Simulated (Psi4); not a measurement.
**CH5FGeO (SMILES [CH3][GeH]([OH])[F]) at B3LYP/aug-cc-pVDZ (density fitting with cc-pvqz-jkfit, sweep point 5)**

Aim: the vertical ionisation energy of CH5FGeO at B3LYP/aug-cc-pVDZ (density fitting with cc-pvqz-jkfit, sweep point 5), from 2 runs. 

Program for the calculation: Psi4 1.11.

8 further runs of the same task are left out: 2 for a known fault of the program, 4 that didn't finish, 2 set aside as unsound or not needed.

## Step 1: The structure to begin with

CH5FGeO has 9 atoms, charge 0, and is taken as a singlet. As SMILES, `[CH3][GeH]([OH])[F]`. Geometry: relaxed at PBE0-D4/def2-TZVP. This is one conformer, not always the lowest.

Bond lengths: C1–Ge2 1.923 Å, Ge2–O3 1.766 Å, Ge2–F4 1.745 Å, C1–H5 1.090 Å, C1–H6 1.091 Å, C1–H7 1.090 Å, Ge2–H8 1.538 Å, O3–H9 0.960 Å. Some angles: C1–Ge2–O3 107.0°, C1–Ge2–F4 108.4°, O3–Ge2–F4 106.8°, C1–Ge2–H8 118.4°, O3–Ge2–H8 111.2°, F4–Ge2–H8 104.4°, Ge2–C1–H5 108.9°, Ge2–C1–H6 110.1°, Ge2–C1–H7 110.2°, Ge2–O3–H9 113.6°.

## Step 2: A single-point energy at B3LYP/aug-cc-pVDZ (density fitting with cc-pvqz-jkfit, sweep point 5)

The input, job.inp:

```
memory 1600 MB

molecule molecule1 {
  0 1
  C     -0.669000     0.976900    -0.584200
  Ge     0.088300    -0.643700     0.121500
  O      1.270000    -0.170700     1.345500
  F      0.974400    -1.438600    -1.153800
  H      0.138900     1.624900    -0.924600
  H     -1.237900     1.493500     0.189700
  H     -1.327100     0.751300    -1.423500
  H     -0.865500    -1.725100     0.656800
  H      1.716500    -0.914700     1.755500
  units angstrom
  symmetry c1
}

set {
  basis                aug-cc-pVDZ
  puream               true
  scf_type             df
  dft_radial_points    99
  dft_spherical_points 590
  df_basis_scf         cc-pvqz-jkfit
}

e, wfn = energy("b3lyp", return_wfn=True)
print_variables()
```

Launch:

```
$ psi4 -i job.inp -o job.out -n 1
```

job.out:

```text
[...]
  Running in c1 symmetry.
[...]
  Nuclear repulsion =  316.990008417653371
[...]
  Multiplicity = 1
[...]
  Nalpha       = 30
  Nbeta        = 30
[...]
    Number of basis functions: 150
[...]
   @DF-RKS iter   1: -2292.45807973485626   -3.04413e+00   9.59213e-03 ADIIS/DIIS
[...]
   @DF-RKS iter   9: -2293.30181066243313   -4.48831e-07   3.50528e-07 DIIS
[...]
    Orbital Energies [Eh]
    ---------------------
    Doubly Occupied:
       1A   -398.815442     2A    -49.854407     3A    -44.376874
       4A    -44.376311     5A    -44.375691     6A    -24.673033
       7A    -19.158396     8A    -10.197846     9A     -6.277224
      10A     -4.450262    11A     -4.448125    12A     -4.445570
      13A     -1.280651    14A     -1.271115    15A     -1.265662
      16A     -1.264757    17A     -1.264482    18A     -1.138954
      19A     -0.999378    20A     -0.724500    21A     -0.567226
      22A     -0.491388    23A     -0.444843    24A     -0.427234
      25A     -0.412046    26A     -0.409725    27A     -0.398168
      28A     -0.356569    29A     -0.339604    30A     -0.321113
[...]
  @DF-RKS Final Energy: -2293.30181066243313
   => Energetics <=
    Nuclear Repulsion Energy =            316.9900084176533710
    One-Electron Energy =               -3822.9241834011677383
    Two-Electron Energy =                1297.5912965814181916
    DFT Exchange-Correlation Energy =     -84.9589322603368942
    Empirical Dispersion Energy =           0.0000000000000000
    VV10 Nonlocal Energy =                  0.0000000000000000
    Total Energy =                      -2293.3018106624331267
[...]
 Multipole Moments:
 ------------------------------------------------------------------------------------
     Multipole            Electronic (a.u.)      Nuclear  (a.u.)        Total (a.u.)
 ------------------------------------------------------------------------------------
 L = 1.  Multiply by 2.5417464519 to convert [e a0] to [Debye]
 Dipole X            :          0.9578538           -1.6213398           -0.6634861
 Dipole Y            :         -5.5153586            5.6545829            0.1392242
 Dipole Z            :          0.1120434            0.2756004            0.3876438
 Magnitude           :                                                    0.7809385
[...]
```

Run time: 60 s. Hardware: 1 thread of AMD EPYC 7R43 (Zen 3), shared host; peak memory 1.4 GiB.

## Step 3: The doublet cation, same level

The input, job.dat:

```
memory 1.6 GB

molecule m {
  1 2
  C     -0.669000     0.976900    -0.584200
  Ge     0.088300    -0.643700     0.121500
  O      1.270000    -0.170700     1.345500
  F      0.974400    -1.438600    -1.153800
  H      0.138900     1.624900    -0.924600
  H     -1.237900     1.493500     0.189700
  H     -1.327100     0.751300    -1.423500
  H     -0.865500    -1.725100     0.656800
  H      1.716500    -0.914700     1.755500
  symmetry c1
}

set globals {
  basis                aug-cc-pVDZ
  reference            uks
  puream               true
  scf_type             df
  dft_radial_points    99
  dft_spherical_points 590
  df_basis_scf         cc-pvqz-jkfit
  maxiter              100
}

energy_value, wavefunction = energy("b3lyp", return_wfn=True)
```

Launch:

```
$ psi4 -i job.dat -o job.out -n 1
```

job.out:

```text
[...]
  Running in c1 symmetry.
[...]
  Nuclear repulsion =  316.990008417653371
[...]
  Multiplicity = 2
[...]
  Nalpha       = 30
  Nbeta        = 29
[...]
    Number of basis functions: 150
[...]
   @DF-UKS iter   1: -2292.13709594605643   -2.72315e+00   9.19604e-03 DIIS/ADIIS
[...]
   @DF-UKS iter  13: -2292.89183613080422   -3.76562e-07   9.63971e-07 DIIS
[...]
   @S^2 Observed:                7.585859187E-01
[...]
    Orbital Energies [Eh]
    ---------------------
    Alpha Occupied:
       1A   -399.078080     2A    -50.116782     3A    -44.639001
       4A    -44.638802     5A    -44.638436     6A    -24.912017
       7A    -19.450833     8A    -10.433932     9A     -6.538551
      10A     -4.710214    11A     -4.709154    12A     -4.708543
      13A     -1.538417    14A     -1.532895    15A     -1.528228
      16A     -1.526378    17A     -1.525191    18A     -1.373686
      19A     -1.280669    20A     -0.956614    21A     -0.822216
      22A     -0.750830    23A     -0.684046    24A     -0.656625
      25A     -0.643803    26A     -0.637749    27A     -0.635662
      28A     -0.618610    29A     -0.605576    30A     -0.585929
    Alpha Virtual:
[...]
  @DF-UKS Final Energy: -2292.89183613080422
   => Energetics <=
    Nuclear Repulsion Energy =            316.9900084176533710
    One-Electron Energy =               -3807.8266867442353032
    Two-Electron Energy =                1282.6087009989325907
    DFT Exchange-Correlation Energy =     -84.6638588031551791
    Empirical Dispersion Energy =           0.0000000000000000
    VV10 Nonlocal Energy =                  0.0000000000000000
    Total Energy =                      -2292.8918361308046769
[...]
 Multipole Moments:
 ------------------------------------------------------------------------------------
     Multipole            Electronic (a.u.)      Nuclear  (a.u.)        Total (a.u.)
 ------------------------------------------------------------------------------------
 L = 1.  Multiply by 2.5417464519 to convert [e a0] to [Debye]
 Dipole X            :          0.7195528           -1.6213398           -0.9017870
 Dipole Y            :         -5.2413377            5.6545829            0.4132451
 Dipole Z            :          0.5563545            0.2756004            0.8319549
 Magnitude           :                                                    1.2946584
[...]
```

Run time: 2.1 min. Hardware: 1 thread of AMD EPYC 7R43 (Zen 3), shared host; peak memory 1.4 GiB.

## Step 4: Outcome

Level: B3LYP/aug-cc-pVDZ (density fitting with cc-pvqz-jkfit, sweep point 5).

| quantity | value |
| --- | --- |
| singlet CH5FGeO: total energy | -2293.30181 Eh |
| singlet CH5FGeO: dipole moment | 1.98 D |
| singlet CH5FGeO: HOMO energy | -8.74 eV |
| singlet CH5FGeO: LUMO energy | -0.51 eV |
| singlet CH5FGeO: HOMO–LUMO gap | 8.23 eV |
| doublet cation: total energy | -2292.89184 Eh |
| doublet cation: HOMO energy (highest over α and β) | -15.28 eV |
| doublet cation: LUMO energy (lowest over α and β) | -13.57 eV |
| doublet cation: ⟨S²⟩ | 0.759 |
| vertical ionisation energy (to the doublet cation) | 11.156 eV |

**Reading.** Removing an electron at fixed nuclei costs 11.16 eV (1076 kJ/mol). −ε(HOMO) before ionisation, 8.74 eV, is 2.42 eV below this ionisation energy.
